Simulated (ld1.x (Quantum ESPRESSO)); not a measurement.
# Zinc: generating and testing a PAW potential

Aim: build the potential from the settings below, then test how well it stands in for the atom: other configurations, scattering, ghost states and the plane-wave cutoff that it needs.

Method: ld1.x (Quantum ESPRESSO) 7.5, PBE, scalar-relativistic.

## 1. Starting point

Typed settings, in words:

```json
{"element": "zinc (Zn, Z = 30)", "type": "PAW", "frozen core": "[Ne]", "valence charge": "20", "reference configuration": "3s2 3p6 3d10 4s2 4p0", "partial waves": "3s (bound): rcut 0.84, rcutus 1.14 bohr; 4s (bound): rcut 0.84, rcutus 1.14 bohr; 3p (bound): rcut 0.94, rcutus 1.18 bohr; 4p (bound, empty): rcut 0.94, rcutus 1.18 bohr; 3d (bound): rcut 1.08, rcutus 1.28 bohr; 3d channel at 2.9 Ry: rcut 1.08, rcutus 1.28 bohr", "local potential": "all-electron potential smoothed inside 1.28 bohr (lloc = -1)", "core correction": "Bessel-smoothed model core, default radius (core density twice the valence density)", "augmentation charge": "PSQ, inside the norm-conserving radii"}
```

The nodes and maxima of the atom's own shells, from an earlier all-electron run, set the scale for the radii.

All-electron outer shells of the reference configuration (PBE, scalar-relativistic, ld1.x):

| shell | level (eV) | outermost node (bohr) | outermost maximum (bohr) |
| --- | --- | --- | --- |
| 2s | -1158.33 | 0.07 | 0.19 |
| 2p | -1004.03 | – | 0.15 |
| 3s | -129.23 | 0.28 | 0.59 |
| 3p | -83.40 | 0.25 | 0.59 |
| 3d | -10.14 | – | 0.57 |
| 4s | -5.98 | 0.85 | 2.09 |
| 4p | -1.12 | 0.92 | 3.08 |

## 2. Generating the potential

The input, Zn.in:

```
 &input
   title='Zn', zed=30., rel=1, dft='PBE', iswitch=3,
   config='[Ar] 3d10 4s2 4p0',
   nld=3, rlderiv=1.40, eminld=-11.0, emaxld=5.0, deld=0.04
 /
 &inputp
   pseudotype=3, lpaw=.true., tm=.true., lloc=-1, rcloc=1.28,
   nlcc=.true., new_core_ps=.true.,
   which_augfun='PSQ', rmatch_augfun_nc=.true.,
   file_pseudopw='Zn.UPF', file_wfcaegen='ae.wfc', file_wfcncgen='nc.wfc', file_beta='beta', file_chi='chi', file_wfcusgen='us.wfc'
 /
6
3S  1  0   2.00   0.00  0.84  1.14  0.0
4S  2  0   2.00   0.00  0.84  1.14  0.0
3P  2  1   6.00   0.00  0.94  1.18  0.0
4P  3  1   0.00   0.00  0.94  1.18  0.0
3D  3  2  10.00   0.00  1.08  1.28  0.0
3D  3  2   0.00   2.90  1.08  1.28  0.0
 &test
   configts(1)='3s2 3p6 3d10 4s2 4p0'
 /
```

Run with:

```bash
$ ld1.x < Zn.in > Zn.out
```

Output in Zn.out (without the banner and most projector matrices):

```text
     Program LD1 v.7.5
     --------------------------- All-electron run ----------------------------

     Zn
     scalar relativistic calculation

     atomic number is 30.00
     dft =PBE   lsd =0 sic =0 latt =0  beta=0.20 tr2=1.0E-14
     Exchange-correlation= PBE
                           (   1   4   3   4   0   0   0)
     mesh =1201 r(mesh) =  99.36527 a.u. xmin = -7.00 dx = 0.01250
     1 Ry =  13.60569312 eV, c = 137.03599908

     n l     nl                  e(Ry)          e(Ha)          e(eV)
     1 0     1S 1( 2.00)      -700.1289      -350.0645     -9525.7391
     2 0     2S 1( 2.00)       -85.1358       -42.5679     -1158.3320
     2 1     2P 1( 6.00)       -73.7947       -36.8974     -1004.0284
     3 0     3S 1( 2.00)        -9.4984        -4.7492      -129.2320
     3 1     3P 1( 6.00)        -6.1299        -3.0650       -83.4022
     3 2     3D 1(10.00)        -0.7453        -0.3726       -10.1401
     4 0     4S 1( 2.00)        -0.4394        -0.2197        -5.9784
     4 1     4P 1( 0.00)        -0.0820        -0.0410        -1.1157

     final scf error:  2.0E-15 reached in  27 iterations

     Etot =   -3592.040867 Ry,   -1796.020433 Ha,  -48872.205716 eV

     Ekin =    3649.231452 Ry,    1824.615726 Ha,   49650.323265 eV
     Encl =   -8655.752198 Ry,   -4327.876099 Ha, -117767.508157 eV
     Eh   =    1557.506062 Ry,     778.753031 Ha,   21190.949512 eV
     Exc  =    -143.026182 Ry,     -71.513091 Ha,   -1945.970336 eV

     normalization and overlap integrals

     s(1S/1S) =  1.000000  <r> =   0.0503  <r2> =    0.0034  r(max) =   0.0329
     s(2S/2S) =  1.000000  <r> =   0.2262  <r2> =    0.0604  r(max) =   0.1894
     s(2P/2P) =  1.000000  <r> =   0.1983  <r2> =    0.0482  r(max) =   0.1513
     s(3S/3S) =  1.000000  <r> =   0.6810  <r2> =    0.5360  r(max) =   0.5908
     s(3P/3P) =  1.000000  <r> =   0.7133  <r2> =    0.6015  r(max) =   0.5908
     s(3D/3D) =  1.000000  <r> =   0.9115  <r2> =    1.1324  r(max) =   0.5691
     s(4S/4S) =  1.000000  <r> =   2.6547  <r2> =    8.2934  r(max) =   2.0882
     s(4P/4P) =  1.000000  <r> =   4.3426  <r2> =   23.2889  r(max) =   3.0765

     ------------------------ End of All-electron run ------------------------

     --------------------- Generating PAW atomic setup --------------------

      Generating local potential from pseudized AE potential:
      Matching radius rcloc =   1.2800

      Local pseudo, rcloc= 1.282 Estimated cut-off energy=    15.16 Ry

      Computing core charge for nlcc:

       r > 0.31 : true rho core
      Core charge pseudized with two Bessel functions
      Integrated core pseudo-charge :   7.67
      Wfc-us  3S rcutus= 1.132  Estimated cut-off energy=    42.26 Ry
      Wfc-us  4S rcutus= 1.132  Estimated cut-off energy=    86.13 Ry
      Wfc-us  3P rcutus= 1.190  Estimated cut-off energy=    59.58 Ry
      Wfc-us  4P rcutus= 1.190  Estimated cut-off energy=   111.30 Ry
      Wfc-us  3D rcutus= 1.282  Estimated cut-off energy=    70.72 Ry
      Wfc-us  3D rcutus= 1.282  Estimated cut-off energy=   128.04 Ry

     Required augmentation: PSQ   radius:    1.280000

     Q pseudized with Bessel functions
     Expected ecutrho=     411.9993 due to l1=  1   l2=  2

     Estimated PAW energy = -549.860730 Ryd

     The PAW screened D coefficients
     0.62765     1.36480     0.00000     0.00000     0.00000     0.00000
     1.36480     0.29158     0.00000     0.00000     0.00000     0.00000
     0.00000     0.00000    -5.28759    -0.56103     0.00000     0.00000
     0.00000     0.00000    -0.56103    -0.33961     0.00000     0.00000
     0.00000     0.00000     0.00000     0.00000    -2.48054    -2.32491
     0.00000     0.00000     0.00000     0.00000    -2.32491    -7.50973

     The PAW descreened D coefficients (US)
    -4.39612    -1.77163     0.00000     0.00000     0.00000     0.00000
    -1.77163     0.07099     0.00000     0.00000     0.00000     0.00000
     0.00000     0.00000    -0.91577    -0.94258     0.00000     0.00000
     0.00000     0.00000    -0.94258    -0.90510     0.00000     0.00000
     0.00000     0.00000     0.00000     0.00000     3.70298     0.47988
     0.00000     0.00000     0.00000     0.00000     0.47988   -11.38264

     ------------------- End of pseudopotential generation -------------------

     [... the all-electron block is printed once more ...]


     Computing logarithmic derivative in   1.40857
     Computing logarithmic derivative in   1.40857
     Computing the partial wave expansion
     R is outside the sphere for l=    0 j= 0.00
     R is outside the sphere for l=    0 j= 0.00
     R is outside the sphere for l=    1 j= 0.00
     R is outside the sphere for l=    1 j= 0.00
     R is outside the sphere for l=    2 j= 0.00
     R is outside the sphere for l=    2 j= 0.00

     ---------------------- Testing the pseudopotential ----------------------

     Zn
     scalar relativistic calculation

     atomic number is 30.00   valence charge is 20.00
     dft = SLA  PW   PBX  PBC   lsd =0 sic =0 latt =0  beta=0.20 tr2=1.0E-14
     mesh =1201 r(mesh) =  99.36527 xmin = -7.00 dx = 0.01250

     n l     nl             e AE (Ry)        e PS (Ry)    De AE-PS (Ry)
     1 0     3S   1( 2.00)       -9.49837       -9.49830       -0.00007
     2 1     3P   1( 6.00)       -6.12995       -6.12989       -0.00006
     3 2     3D   1(10.00)       -0.74529       -0.74524       -0.00004
     2 0     4S   1( 2.00)       -0.43941       -0.43940       -0.00001
     3 1     4P   1( 0.00)       -0.08200       -0.08199       -0.00001

     eps = 2.9E-15  iter =  9

     Etot =   -3592.040867 Ry,   -1796.020433 Ha,  -48872.205716 eV
     Etotps =  -549.860730 Ry,    -274.930365 Ha,   -7481.236346 eV

     Ekin =     502.496286 Ry,     251.248143 Ha,    6836.810264 eV
     Encl =   -1311.986773 Ry,    -655.993386 Ha,  -17850.489408 eV
     Ehrt =     402.656069 Ry,     201.328035 Ha,    5478.414914 eV
     Ecxc =    -143.026312 Ry,     -71.513156 Ha,   -1945.972115 eV
     (Ecc =     -48.502095 Ry,     -24.251048 Ha,    -659.904626 eV)

     ---------------------- End of pseudopotential test ----------------------
```

Wall time 1.7 s (1 thread of Neoverse-V2, shared host). This counts the later configuration tests of the new file too.

Partial waves on a coarse radial grid (AE all-electron, PS pseudo):

| r (bohr) | 4s AE | 4s PS |
| --- | --- | --- |
| 0.064 | -0.0032 | -0.1497 |
| 0.128 | 0.1552 | -0.2872 |
| 0.192 | 0.1414 | -0.4019 |
| 0.256 | 0.0282 | -0.4854 |
| 0.320 | -0.1011 | -0.5332 |
| 0.384 | -0.2023 | -0.5440 |
| 0.448 | -0.2608 | -0.5207 |
| 0.512 | -0.2774 | -0.4683 |
| 0.576 | -0.2599 | -0.3944 |
| 0.640 | -0.2173 | -0.3068 |
| 0.704 | -0.1583 | -0.2131 |
| 0.768 | -0.0896 | -0.1193 |
| 0.832 | -0.0164 | -0.0299 |
| 0.896 | 0.0575 | 0.0530 |
| 0.960 | 0.1296 | 0.1289 |
| 1.024 | 0.1982 | 0.1983 |
| 1.088 | 0.2622 | 0.2623 |
| 1.152 | 0.3210 | 0.3210 |
| 1.216 | 0.3744 | 0.3744 |
| 1.280 | 0.4224 | 0.4224 |
| 1.344 | 0.4649 | 0.4649 |
| 1.408 | 0.5023 | 0.5023 |
| 1.472 | 0.5348 | 0.5348 |
| 1.536 | 0.5627 | 0.5627 |
| 1.600 | 0.5864 | 0.5864 |
| 1.664 | 0.6062 | 0.6062 |

(Part 1 of 2 ends here.)
